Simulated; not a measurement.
# In2PtSe2: a trial structure relaxed, part 2 of 3

The task: take a trial cell of In2PtSe2 to zero force and stress.

DFT PBE, scalar-relativistic, plane waves, PAW. Earlier steps stand in the parts before.

### Step 4. A loose first relaxation

File input.yaml:

```yaml
crystal:
  lattice:
    - [5.20765491, 0.0, 0.0]
    - [0.0, 5.20765491, 0.0]
    - [0.0, 0.0, 5.36221973]
  atoms:
    - { symbol: In, position: [0.5, 0.0, 0.56007536] }
    - { symbol: In, position: [0.0, 0.5, 0.56007536] }
    - { symbol: Pt, position: [0.0, 0.0, 0.96130659] }
    - { symbol: Se, position: [0.5, 0.0, 0.1496676] }
    - { symbol: Se, position: [0.0, 0.5, 0.1496676] }
basis:
  ecutwfc: 420
kpoints:
  mp_grid: { grid: [4, 4, 4] }
hamiltonian:
  xc: pbe
scf:
  occupations: { method: gaussian, width: 0.1 }
  lower_state_search: "off"
output:
  forces: true
  stress: true
  eigenvalues: true
relax:
  adjacent_minimum: "off"
  f_tol: 0.04
  max_steps: 70
  cell: { stress_tol: 0.4 }
```

Run with:

```
$ dft run input.yaml --threads 1 --pin off --max-ram 2560MiB --backend cpu --events-out ev --progress --plain --runs-dir out
```

The program printed:

```text
Warning: RAYON_NUM_THREADS=1 ignored (pool sized by the plan → 1); use --threads N
Engine: dft, aarch64-unknown-linux-gnu
Pseudopotentials: kind: paw
Pseudopotential: In, paw, valence charge 13, recommended cutoff 420 eV (normal), In.paw
Pseudopotential: Pt, paw, valence charge 18, recommended cutoff 420 eV (normal), Pt.paw
Pseudopotential: Se, paw, valence charge 16, recommended cutoff 420 eV (normal), Se.paw
Functional definition: PBE
  parameter kappa = 0.804
  parameter beta = 0.06672455060314922
  exchange = pbe_x(kappa = kappa, mu = beta*pi^2/3)
  correlation = pbe_c(beta = beta)
Crystal: 5 atoms, lattice volume = 145.422 Å³
Basis set: ecut = 420 eV, 2857 PW (Γ), exchange–correlation on 72×72×72 points (8 copies of the dense FFT grid, shifted against one another)
Bands: 46, of which v1, the nominal top of the filled ones, is band 38 counted from 1 (37 counted from 0)
Symmetry: 8 space group operations
Space group: P4mm (ITA 99), of the structure as read, at distance tolerance 5.3e-5 Å
k-points: 18 of 64 (time reversal used)
Non-local potential: In, projectors of the file, l = 0: 2, l = 1: 2, l = 2: 2, l = 3: 2
Non-local potential: Pt, projectors of the file, l = 0: 3, l = 1: 2, l = 2: 2, l = 3: 1
Non-local potential: Se, projectors of the file, l = 0: 2, l = 1: 2, l = 2: 3, l = 3: 1
PAW form: soft (Blöchl's): semilocal exchange-correlation on the pseudo side does not see the compensation charge
PAW one-centre angular grid: In, 590 points (default); XC on 64 Gauss nodes
PAW one-centre angular grid: Pt, 590 points (default); XC on 64 Gauss nodes
PAW one-centre angular grid: Se, 590 points (default); XC on 64 Gauss nodes
Initial density: superposition of atomic densities (neutral atoms: chi_scale 0, normalization atom), corrected by the library's trained network
Initial wavefunctions: pseudopotential atomic-orbital guess
Functional: x = pbe(κ = 0.804, μ = 0.2195149727645171), c = pbe(β = 0.06672455060314922)
SCF iter   1: F=—  HF=-34653.985071 eV  |F-HF|=—  |Δ(HF+E_count)|=         —  Δρ=4.81e-3  dr2=4.76e-2  ethr=1.77e-3  ⟨swp⟩=6.7  Hψ=3060  notcnv=0  defer=1
preconditioner: auto → LDOS  [metal: Δε(μ)=0.095 eV  Ē_g=12.137 eV  σ=0.100 eV  W_gap=0.43  n_scr=32 (ndim 8)  ℏωp=21.3 eV  f_vac=0.097  D(μ)=2.30/eV (n_scr^D=14)  β→1.0]
SCF iter   2: F=—  HF=-34653.982382 eV  |F-HF|=—  |Δ(HF+E_count)|=   2.69e-3  Δρ=1.76e-3  dr2=3.81e-3  ethr=6.26e-5  ⟨swp⟩=2.0  Hψ=1646  notcnv=0  defer=19
SCF iter   3: F=—  HF=-34653.982653 eV  |F-HF|=—  |Δ(HF+E_count)|=   2.71e-4  Δρ=7.69e-4  dr2=1.32e-3  ethr=5.02e-6  ⟨swp⟩=2.0  Hψ=1465  notcnv=0  defer=19
SCF iter   4: F=—  HF=-34653.982414 eV  |F-HF|=—  |Δ(HF+E_count)|=   2.38e-4  Δρ=2.91e-4  dr2=1.60e-4  ethr=1.74e-6  ⟨swp⟩=2.0  Hψ=1207  notcnv=0  defer=19
SCF iter   5: F=—  HF=-34653.982391 eV  |F-HF|=—  |Δ(HF+E_count)|=   2.32e-5  Δρ=6.58e-5  dr2=8.66e-6  ethr=2.10e-7  ⟨swp⟩=2.0  Hψ=936  notcnv=0  defer=19
SCF iter   6: F=—  HF=-34653.982366 eV  |F-HF|=—  |Δ(HF+E_count)|=   2.48e-5  Δρ=1.32e-5  dr2=4.17e-7  ethr=1.14e-8  ⟨swp⟩=2.0  Hψ=1213  notcnv=0  defer=19
SCF iter   7: F=-34653.982366 eV  HF=-34653.982366 eV  |F-HF|=6.56e-9  |Δ(HF+E_count)|=   5.90e-8  Δρ=2.86e-6  dr2=1.05e-8  ethr=1.32e-10  ⟨swp⟩=8.7  Hψ=3405  notcnv=0
SCF 1 converged in 7 iterations: F = -34653.982366 eV  dr2 = 1.05e-8
relax step   1: F+E_penalty+E_count = -34653.98236627 eV  Δ(F+E_penalty+E_count) = +0.000e0 eV  max|allowed force component| = 6.414e0 eV/Å  Δτ_max = 0.0000 Å  P = +4.555 GPa  Ω = 145.422 Å³  (7 SCF iters, dr2 threshold 1.00e-7 eV, accepted)
Crystal: 5 atoms, lattice volume = 135.389 Å³
Basis set: ecut = 420 eV, 2629 PW (Γ), exchange–correlation on 72×72×72 points (8 copies of the dense FFT grid, shifted against one another)
Initial density: handed on by an earlier stage of this run
Initial wavefunctions: those handed on with the density
iter 1 solved again at ethr=4.65e-4 eV; its pass at ethr=3.10e-3 eV (dr2=3.53e-1 eV) is discarded
SCF iter   1: F=—  HF=-34656.469795 eV  |F-HF|=—  |Δ(HF+E_count)|=         —  Δρ=1.49e-2  dr2=3.57e-1  ethr=4.65e-4  ⟨swp⟩=1.2  Hψ=4043  notcnv=0
preconditioner: auto → LDOS  [insulator: Δε(μ)=0.118 eV  Ē_g=12.345 eV  σ=0.100 eV  W_gap=0.59  n_scr=28 (ndim 8)  ℏωp=22.1 eV  f_vac=0.083  D(μ)=1.74/eV (n_scr^D=6)  ε∞_Penn≈4.2  β→1.0]
SCF iter   2: F=—  HF=-34656.462177 eV  |F-HF|=—  |Δ(HF+E_count)|=   7.62e-3  Δρ=1.12e-2  dr2=2.71e-1  ethr=4.65e-4  ⟨swp⟩=3.1  Hψ=1523  notcnv=0
SCF iter   3: F=—  HF=-34656.382831 eV  |F-HF|=—  |Δ(HF+E_count)|=   7.93e-2  Δρ=1.91e-3  dr2=9.69e-3  ethr=3.57e-4  ⟨swp⟩=2.7  Hψ=1524  notcnv=0  defer=41
SCF iter   4: F=—  HF=-34656.380846 eV  |F-HF|=—  |Δ(HF+E_count)|=   1.99e-3  Δρ=4.87e-4  dr2=4.11e-4  ethr=1.27e-5  ⟨swp⟩=2.0  Hψ=1233  notcnv=0  defer=41
SCF iter   5: F=—  HF=-34656.380861 eV  |F-HF|=—  |Δ(HF+E_count)|=   1.57e-5  Δρ=1.43e-4  dr2=4.30e-5  ethr=5.41e-7  ⟨swp⟩=2.0  Hψ=1399  notcnv=0  defer=41
SCF iter   6: F=—  HF=-34656.380884 eV  |F-HF|=—  |Δ(HF+E_count)|=   2.24e-5  Δρ=5.32e-5  dr2=5.39e-6  ethr=5.66e-8  ⟨swp⟩=2.0  Hψ=1399  notcnv=0  defer=41
SCF iter   7: F=—  HF=-34656.380885 eV  |F-HF|=—  |Δ(HF+E_count)|=   1.65e-6  Δρ=1.72e-5  dr2=5.23e-7  ethr=7.10e-9  ⟨swp⟩=2.0  Hψ=1399  notcnv=0  defer=41
SCF iter   8: F=-34656.380886 eV  HF=-34656.380886 eV  |F-HF|=4.03e-9  |Δ(HF+E_count)|=   4.67e-7  Δρ=4.69e-6  dr2=3.66e-8  ethr=6.58e-10  ⟨swp⟩=9.4  Hψ=3312  notcnv=0
SCF 2 converged in 8 iterations: F = -34656.380886 eV  dr2 = 3.66e-8
relax step   2: F+E_penalty+E_count = -34656.38088586 eV  Δ(F+E_penalty+E_count) = -2.399e0 eV  max|allowed force component| = 1.199e0 eV/Å  Δτ_max = 0.1943 Å  P = +0.283 GPa  Ω = 135.389 Å³  energy of the carried Pulay correction = +2.191e-3 eV  (8 SCF iters, dr2 threshold 5.00e-7 eV, accepted)
Crystal: 5 atoms, lattice volume = 124.164 Å³
Basis set: ecut = 420 eV, 2389 PW (Γ), exchange–correlation on 72×72×72 points (8 copies of the dense FFT grid, shifted against one another)
iter 1 solved again at ethr=7.15e-4 eV; its pass at ethr=3.10e-3 eV (dr2=5.43e-1 eV) is discarded
SCF iter   1: F=—  HF=-34656.890103 eV  |F-HF|=—  |Δ(HF+E_count)|=         —  Δρ=1.42e-2  dr2=5.42e-1  ethr=7.15e-4  ⟨swp⟩=1.2  Hψ=4631  notcnv=0
preconditioner: auto → LDOS  [metal: Δε(μ)=0.057 eV  Ē_g=12.641 eV  σ=0.100 eV  W_gap=0.31  n_scr=28 (ndim 8)  ℏωp=23.1 eV  f_vac=0.053  D(μ)=5.06/eV (n_scr^D=40)  β→1.0]
SCF iter   2: F=—  HF=-34656.798413 eV  |F-HF|=—  |Δ(HF+E_count)|=   9.17e-2  Δρ=4.56e-3  dr2=5.77e-2  ethr=7.13e-4  ⟨swp⟩=2.4  Hψ=1151  notcnv=0
SCF iter   3: F=—  HF=-34656.795841 eV  |F-HF|=—  |Δ(HF+E_count)|=   2.57e-3  Δρ=4.01e-3  dr2=3.72e-2  ethr=7.59e-5  ⟨swp⟩=2.1  Hψ=1711  notcnv=0  defer=34
SCF iter   4: F=—  HF=-34656.785710 eV  |F-HF|=—  |Δ(HF+E_count)|=   1.01e-2  Δρ=8.70e-4  dr2=2.38e-3  ethr=4.90e-5  ⟨swp⟩=2.0  Hψ=1340  notcnv=0  defer=36
SCF iter   5: F=—  HF=-34656.785253 eV  |F-HF|=—  |Δ(HF+E_count)|=   4.57e-4  Δρ=2.47e-4  dr2=9.87e-5  ethr=3.13e-6  ⟨swp⟩=2.6  Hψ=1405  notcnv=0  defer=36
SCF iter   6: F=—  HF=-34656.785289 eV  |F-HF|=—  |Δ(HF+E_count)|=   3.59e-5  Δρ=6.92e-5  dr2=6.77e-6  ethr=1.30e-7  ⟨swp⟩=2.6  Hψ=1475  notcnv=0  defer=32
SCF iter   7: F=—  HF=-34656.785291 eV  |F-HF|=—  |Δ(HF+E_count)|=   2.60e-6  Δρ=2.76e-5  dr2=1.11e-6  ethr=8.91e-9  ⟨swp⟩=2.0  Hψ=1404  notcnv=0  defer=32
SCF iter   8: F=-34656.785292 eV  HF=-34656.785292 eV  |F-HF|=1.97e-8  |Δ(HF+E_count)|=   2.24e-7  Δρ=7.92e-6  dr2=1.02e-7  ethr=6.58e-10  ⟨swp⟩=9.3  Hψ=3820  notcnv=0
SCF 3 converged in 8 iterations: F = -34656.785292 eV  dr2 = 1.02e-7
relax step   3: F+E_penalty+E_count = -34656.78529154 eV  Δ(F+E_penalty+E_count) = -4.044e-1 eV  max|allowed force component| = 5.893e-1 eV/Å  Δτ_max = 0.1505 Å  P = +2.448 GPa  Ω = 124.164 Å³  energy of the carried Pulay correction = +4.837e-3 eV  (8 SCF iters, dr2 threshold 5.00e-7 eV, accepted)
[... 13 lines left out ...]
relax step   4: F+E_penalty+E_count = -34657.05531051 eV  Δ(F+E_penalty+E_count) = -2.700e-1 eV  max|allowed force component| = 2.124e-1 eV/Å  Δτ_max = 0.1959 Å  P = +2.019 GPa  Ω = 121.464 Å³  energy of the carried Pulay correction = +5.507e-3 eV  (8 SCF iters, dr2 threshold 5.00e-7 eV, accepted)
[... 12 lines left out ...]
relax step   5: F+E_penalty+E_count = -34657.17933271 eV  Δ(F+E_penalty+E_count) = -1.240e-1 eV  max|allowed force component| = 5.467e-1 eV/Å  Δτ_max = 0.1116 Å  P = +0.555 GPa  Ω = 122.075 Å³  energy of the carried Pulay correction = +5.354e-3 eV  (7 SCF iters, dr2 threshold 5.00e-7 eV, accepted)
[... 11 lines left out ...]
relax step   6: F+E_penalty+E_count = -34657.16366145 eV  Δ(F+E_penalty+E_count) = +1.567e-2 eV  max|allowed force component| = 3.936e-1 eV/Å  Δτ_max = 0.1041 Å  P = -2.316 GPa  Ω = 125.775 Å³  energy of the carried Pulay correction = +4.444e-3 eV  (6 SCF iters, dr2 threshold 5.00e-7 eV, rejected (line search))
[... 13 lines left out ...]
relax step   7: F+E_penalty+E_count = -34657.20957278 eV  Δ(F+E_penalty+E_count) = -3.024e-2 eV  max|allowed force component| = 1.298e-1 eV/Å  Δτ_max = 0.0501 Å  P = +0.013 GPa  Ω = 122.118 Å³  energy of the carried Pulay correction = +5.343e-3 eV  (8 SCF iters, accepted)
[... 10 lines left out ...]
relax step   8: F+E_penalty+E_count = -34657.22222856 eV  Δ(F+E_penalty+E_count) = -1.266e-2 eV  max|allowed force component| = 4.730e-2 eV/Å  Δτ_max = 0.0126 Å  P = +0.032 GPa  Ω = 121.465 Å³  energy of the carried Pulay correction = +5.507e-3 eV  (6 SCF iters, dr2 threshold 5.00e-7 eV, accepted)
[... 10 lines left out ...]
relax step   9: F+E_penalty+E_count = -34657.22290990 eV  Δ(F+E_penalty+E_count) = -6.813e-4 eV  max|allowed force component| = 7.864e-3 eV/Å  Δτ_max = 0.0051 Å  P = -0.027 GPa  Ω = 121.313 Å³  energy of the carried Pulay correction = +5.545e-3 eV  (6 SCF iters, dr2 threshold 1.40e-7 eV, accepted)
Basis set: ecut = 420 eV, 2371 PW (Γ), exchange–correlation on 64×64×80 points (8 copies of the dense FFT grid, shifted against one another)
Initial wavefunctions: pseudopotential atomic-orbital guess (no wavefunctions were taken with the density)
iter 1 solved again at ethr=9.61e-8 eV; its pass at ethr=3.10e-3 eV (dr2=7.30e-5 eV) is discarded
SCF iter   1: F=—  HF=-34657.219044 eV  |F-HF|=—  |Δ(HF+E_count)|=         —  Δρ=5.69e-4  dr2=1.99e-5  ethr=9.61e-8  ⟨swp⟩=3.1  Hψ=4886  notcnv=0
preconditioner: auto → LDOS  [metal: Δε(μ)=0.014 eV  Ē_g=12.447 eV  σ=0.100 eV  W_gap=0.08  n_scr=28 (ndim 8)  ℏωp=23.4 eV  f_vac=0.042  D(μ)=1.62/eV (n_scr^D=6)  β→1.0]
SCF iter   2: F=—  HF=-34657.220958 eV  |F-HF|=—  |Δ(HF+E_count)|=   1.91e-3  Δρ=5.95e-5  dr2=2.86e-6  ethr=2.61e-8  ⟨swp⟩=2.0  Hψ=1512  notcnv=0
SCF iter   3: F=—  HF=-34657.220966 eV  |F-HF|=—  |Δ(HF+E_count)|=   7.40e-6  Δρ=2.35e-5  dr2=4.33e-7  ethr=3.76e-9  ⟨swp⟩=2.0  Hψ=1512  notcnv=0
SCF iter   4: F=—  HF=-34657.220966 eV  |F-HF|=—  |Δ(HF+E_count)|=   3.87e-7  Δρ=5.13e-6  dr2=2.12e-8  ethr=5.69e-10  ⟨swp⟩=2.0  Hψ=1440  notcnv=0
SCF iter   5: F=-34657.220966 eV  HF=-34657.220966 eV  |F-HF|=1.51e-9  |Δ(HF+E_count)|=   2.72e-8  Δρ=1.05e-6  dr2=2.64e-9  ethr=4.21e-12  ⟨swp⟩=6.3  Hψ=3330  notcnv=0
SCF 10 converged in 5 iterations: F = -34657.220966 eV  dr2 = 2.64e-9
relax step  10: F+E_penalty+E_count = -34657.22096625 eV  Δ(F+E_penalty+E_count) = +1.944e-3 eV  max|allowed force component| = 7.151e-3 eV/Å  Δτ_max = 0.0000 Å  P = -0.030 GPa  Ω = 121.313 Å³  stress off target by 4.99e-2 GPa  SCF on the basis re-selected at this cell (its energy is not comparable with the rows above)  (5 SCF iters)
basis re-selected at this cell: Δ(F+E_penalty+E_count) = +1.944e-3 eV, ΔP = -0.002 GPa vs the last step (what re-selecting the basis moved, of the pressure what is left beyond the Pulay correction that the steps carried, after the strain that the cell walked since its last selection, with what the two solves' SCF thresholds leave and, on support functions, any second-order correction that the steps lacked; it is no measure of the basis error at this ecutwfc). The dense FFT grid was sized anew with the basis: this SCF ran on 32×32×40 points, the steps before it on 36×36×36, so part of this shift can come from that change (see relax.cell in the input reference). This SCF's stress stands 4.99e-2 GPa from its target on what of the cell is left free (relax.cell.stress_tol is 4.00e-1 GPa) and its largest allowed force component is 7.15e-3 eV/Å (relax.f_tol is 4.00e-2 eV/Å): within both
SCF converged after 5 iterations
Free energy (F): -34657.220966 eV
Harris-Foulkes:  -34657.220966 eV  (|F-HF|=1.51e-9)
Internal energy: -34657.212853 eV  (E = F + TS)
E sigma→0 (E₀):  -34657.216909 eV
Entropy (-TS):   -0.008114 eV (-1.623 meV/atom)
Fermi energy:    10.472694 eV
--- Per-component energies (eV) ---
  E_band       = -1103.757096
  E_kinetic    = 1356.284238
  E_local      = -9660.936584  (includes V_loc(G=0)·N_el)
  E_nonlocal   = -254.926121
  E_hartree    = 4305.172523
  E_xc         = -899.216955
  E_vxc        = -695.552240  (∫ρ·V_xc dr)
  E_paw        = -21586.997515  (= ΣΔE_a)
  E_vpaw       = -458.970869  (= ΣTr[D̂ρ^β])
  E_aug_tail   = -0.000935  (compensation charges beyond the density's cutoff)
  E_ewald      = -7916.591504
  E_smearing   = -0.008114  (= −TS)
  E_closure    = -0.000000  (closes the sum)
  Σ components = -34657.220966   (vs F -34657.220966, Δ=0.00e0)
--- Forces (eV/Å), atoms counted from 1 ---
  atom   1  In     0.00000000     0.00000000     0.00712844
  atom   2  In     0.00000000    -0.00000000     0.00712844
  atom   3  Pt    -0.00000000     0.00000000    -0.00252029
  atom   4  Se    -0.00000000     0.00000000    -0.00592572
  atom   5  Se     0.00000000    -0.00000000    -0.00592572
  max |Σ_I F_I| component: 1.15e-4 eV/Å
--- Stress (GPa, compression-positive) ---
       -0.049909      -0.000000      -0.000000
       -0.000000      -0.049909       0.000000
       -0.000000      -0.000000       0.011150
  P = ⅓ Tr σ = -0.0296 GPa (-0.296 kbar)
--- Band table (eV; the first three rows and the last of 18) ---
  k-point 0: bands = ["-87.8260", "-42.0865", "-42.0667", "-42.0667", "-37.7383", "-37.7354", "-37.7342", "-37.7342", "-37.7059", "-37.6974", "-37.6831", "-37.6831", "-37.6788", "-37.6762", "-4.4268", "-4.3464", "-4.2054", "-4.0912", "-4.0912", "-4.0490", "-3.9327", "-3.9327", "-3.8441", "-3.6835", "-3.4441", "-1.4196", "3.1984", "4.6368", "5.7020", "5.7020", "5.9325", "7.6012", "7.6012", "7.6652", "7.8699", "8.7282", "10.7359", "10.7359", "12.1206", "12.6718", "12.6718", "12.9808", "14.8145", "15.8295", "15.8295", "15.9426"]
  k-point 1: bands = ["-87.8260", "-42.0865", "-42.0667", "-42.0667", "-37.7383", "-37.7354", "-37.7342", "-37.7342", "-37.7059", "-37.6974", "-37.6831", "-37.6831", "-37.6788", "-37.6762", "-4.3464", "-4.3444", "-4.2052", "-4.0917", "-4.0917", "-4.0148", "-3.9329", "-3.9329", "-3.8418", "-3.6835", "-3.5057", "-1.4839", "2.3535", "5.6213", "5.6213", "5.6909", "6.0358", "7.6649", "7.8796", "7.8796", "8.0106", "9.3005", "10.6658", "10.6658", "12.0613", "12.0613", "12.0932", "12.2993", "14.0180", "15.3931", "16.9162", "16.9162"]
  k-point 2: bands = ["-87.8260", "-42.0865", "-42.0667", "-42.0667", "-37.7383", "-37.7354", "-37.7342", "-37.7342", "-37.7059", "-37.6974", "-37.6831", "-37.6831", "-37.6788", "-37.6762", "-4.3464", "-4.2436", "-4.2052", "-4.0923", "-4.0923", "-3.9802", "-3.9330", "-3.9330", "-3.8383", "-3.6835", "-3.5855", "-1.5498", "1.8900", "5.5049", "5.5517", "5.5517", "7.0972", "7.6646", "8.2055", "8.2055", "8.7976", "9.8267", "10.2427", "10.4622", "10.4622", "11.6941", "11.6941", "12.6484", "14.0013", "14.7503", "16.5209", "17.0906"]
  k-point 17: bands = ["-87.8260", "-42.0863", "-42.0670", "-42.0670", "-37.7369", "-37.7369", "-37.7350", "-37.7337", "-37.7016", "-37.7016", "-37.6839", "-37.6824", "-37.6773", "-37.6773", "-4.2293", "-4.2293", "-4.1290", "-4.1245", "-4.0153", "-4.0153", "-3.9273", "-3.9254", "-3.8824", "-3.8824", "-2.5096", "-2.5096", "4.3892", "4.7571", "4.7571", "5.5298", "6.8057", "7.0456", "7.0456", "7.0962", "7.1428", "7.7357", "9.7828", "11.7505", "11.7505", "11.7717", "11.9550", "13.1646", "13.1646", "16.1486", "16.8627", "17.5428"]
--- Relaxed structure (9 steps of the walk, 8 accepted, 1 SCFs on fresh bases) ---
  F+E_penalty+E_count = -34657.22096625 eV   max|allowed force component| = 7.151e-3 eV/Å   (the final SCF, on the basis selected at the relaxed cell)
  cell:  # Å, volume = 121.3133 Å³
    - [4.519085236145983, 2.503258280754981e-33, 5.1740005325827604e-17]
    - [2.503258280754981e-33, 4.519085236145983, 2.3840555054809344e-33]
    - [5.3275664801771215e-17, 2.4548150155565875e-33, 5.940288018859734]
  atoms:
    - { symbol: In, position: [0.5, 5.917227551123543e-35, 0.6105003341873361] }
    - { symbol: In, position: [1.008779787220598e-17, 0.5, 0.6105003341873361] }
    - { symbol: Pt, position: [-1.7009969564266338e-17, 3.6982672194523054e-36, 0.8762803744600631] }
    - { symbol: Se, position: [0.5, 1.8528318769455576e-33, 0.14175573358263233] }
    - { symbol: Se, position: [-1.582813090072814e-18, 0.5, 0.14175573358263233] }
```

Run time: 2.2 min. Hardware: 1 thread of Arm Neoverse V1, shared host; peak memory 0.42 GiB.

Relaxation path:

| step | E - E(step 1) (eV/cell) | largest force component (eV/Å) | pressure (GPa) | volume (Å³) |
| --- | --- | --- | --- | --- |
| 1 | 0.0000 | 6.4138 | 4.56 | 145.42 |
| 2 | -2.3985 | 1.1986 | 0.28 | 135.39 |
| 3 | -2.8029 | 0.5893 | 2.45 | 124.16 |
| 4 | -3.0729 | 0.2124 | 2.02 | 121.46 |
| 5 | -3.1970 | 0.5467 | 0.55 | 122.07 |
| 6 | -3.1813 | 0.3936 | -2.32 | 125.77 |
| 7 | -3.2272 | 0.1298 | 0.01 | 122.12 |
| 8 | -3.2399 | 0.0473 | 0.03 | 121.46 |
| 9 | -3.2405 | 0.0079 | -0.03 | 121.31 |
| 10 | -3.2386 | 0.0072 | -0.03 | 121.31 |

Step 1 is the start. Step 10 repeats the geometry before it on a plane-wave basis chosen anew for that cell, so its energy need not be comparable with the rows above. Step 6 was tried and not accepted.

|  | before | after | change |
| --- | --- | --- | --- |
| a (Å) | 5.208 | 4.519 | -13.2 % |
| b (Å) | 5.208 | 4.519 | -13.2 % |
| c (Å) | 5.362 | 5.940 | +10.8 % |
| volume (Å³/atom) | 29.08 | 24.26 | -16.6 % |
| shortest distance (Å) | 2.201 | 2.755 | +25.2 % |
| space group (0.01 Å) | P4mm | P4mm | same |

The run keeps the 8 symmetry operations of the start, so it could not have lowered the symmetry.

### Step 5. Spin check on a coarse mesh

File input.yaml:

```yaml
crystal:
  lattice:
    - [4.5190852361, 0.0, 0.0]
    - [0.0, 4.5190852361, 0.0]
    - [0.0, 0.0, 5.9402880189]
  atoms:
    - { symbol: In, position: [0.5, 0.0, 0.6105003342] }
    - { symbol: In, position: [0.0, 0.5, 0.6105003342] }
    - { symbol: Pt, position: [0.0, 0.0, 0.8762803745], spin: 1.0 }
    - { symbol: Se, position: [0.5, 0.0, 0.1417557336] }
    - { symbol: Se, position: [0.0, 0.5, 0.1417557336] }
basis:
  ecutwfc: 420
kpoints:
  mp_grid: { grid: [4, 4, 4] }
hamiltonian:
  xc: pbe
scf:
  occupations: { method: gaussian, width: 0.1 }
  lower_state_search: "off"
output:
  forces: true
  stress: true
  eigenvalues: true
  populations: true
magnetization:
  spin_polarized: true
```

Run with:

```
$ dft run input.yaml --threads 1 --pin off --max-ram 2560MiB --backend cpu --events-out ev --progress --plain --runs-dir out
```

The program printed, cut to the lines that bear on the results:

```text
[...]
SCF converged after 16 iterations
Magnetization: -0.0000 μB (38.0000 up, 38.0000 down)
Absolute magnetization: 0.0000 μB (∫|ρ↑−ρ↓|, with the PAW one-centre terms)
Spin contamination: 0.0000 ħ² per cell (⟨S²⟩ above its minimum at these occupations)
[...]
        0.000000      -0.049904       0.000000
        0.000000       0.000000       0.011177
  P = ⅓ Tr σ = -0.0295 GPa (-0.295 kbar)
--- Band table (eV; the first three rows and the last of 36) ---
[...]
--- Löwdin populations: 5 sites ---
  site symbol       q [e]    m [muB]
     0     In     12.9727    -0.0000
     1     In     12.9727    -0.0000
     2     Pt     17.6595    -0.0000
     3     Se     16.0887     0.0000
     4     Se     16.0887     0.0000
  spilling = 0.002863 (of n_electrons = 76.000000)
```

It took 37 s on 1 thread of Arm Neoverse V1, shared host; peak memory 0.43 GiB.

By site:

| atom | Löwdin electrons |
| --- | --- |
| In1 | 12.97 |
| In2 | 12.97 |
| Pt3 | 17.66 |
| Se4 | 16.09 |
| Se5 | 16.09 |

The Löwdin counts miss 0.22 of the 76 electrons, which the atomic orbitals do not span, so they are no charges.

The same cell is solved with trial moments on Pt. The largest site moment that stays is 0.00 μB and the cell's total 0.00 μB. The workflow keeps spin only above 0.25 μB on a site, so the next run goes without spin.

[end of part 2 of 3]
